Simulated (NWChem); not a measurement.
System: diethyl ether (C4H10O); SMILES CCOCC

```xyz
15

C     -0.1220     2.3425    -0.1841
C     -0.3134     0.9412     0.3691
O      0.5954     0.0730    -0.2809
C      0.6097    -1.2510     0.2203
C     -0.6003    -2.0890    -0.1910
H      0.9158     2.6908    -0.0110
H     -0.3083     2.3559    -1.2765
H     -0.8198     3.0546     0.2995
H     -0.1347     0.9277     1.4754
H     -1.3719     0.6132     0.2185
H      0.7074    -1.2416     1.3359
H      1.5372    -1.7109    -0.1814
H     -0.4751    -3.1393     0.1425
H     -0.7148    -2.0859    -1.2938
H     -1.5432    -1.7107     0.2530
```
Atoms are numbered in this order, from 1.

Computed with NWChem. Pople sets run with spherical d functions. All runs use the structure optimised with PBE-D3(BJ)/def2-SVP. B3LYP is NWChem's, with the RPA form of VWN correlation. Total energies compare along this basis series because the functional is fixed.

| level | basis functions | energy (Ha) | highest occupied level (eV) | orbital gap (eV) | dipole (D) |
|---|---|---|---|---|---|
| B3LYP/STO-3G | 35 | -230.7298 | -3.57 | 11.56 | 1.01 |
| B3LYP/3-21G | 65 | -232.3844 | -6.42 | 9.35 | 1.24 |
| B3LYP/6-31G* | 90 | -233.6560 | (withheld) | (withheld) | (withheld) |
| B3LYP/6-31+G* | 110 | -233.6664 | -7.06 | 7.35 | 1.31 |
| B3LYP/6-311G** | 150 | -233.7281 | -6.98 | 8.12 | 1.17 |
| B3LYP/6-311++G** | 180 | -233.7325 | -7.11 | 6.89 | 1.30 |

Problem. Some entries are withheld; supply them.

Solution. 
- B3LYP/6-31G*, highest occupied level (eV): -6.74
- B3LYP/6-31G*, orbital gap (eV): 9.20
- B3LYP/6-31G*, dipole (D): 1.12
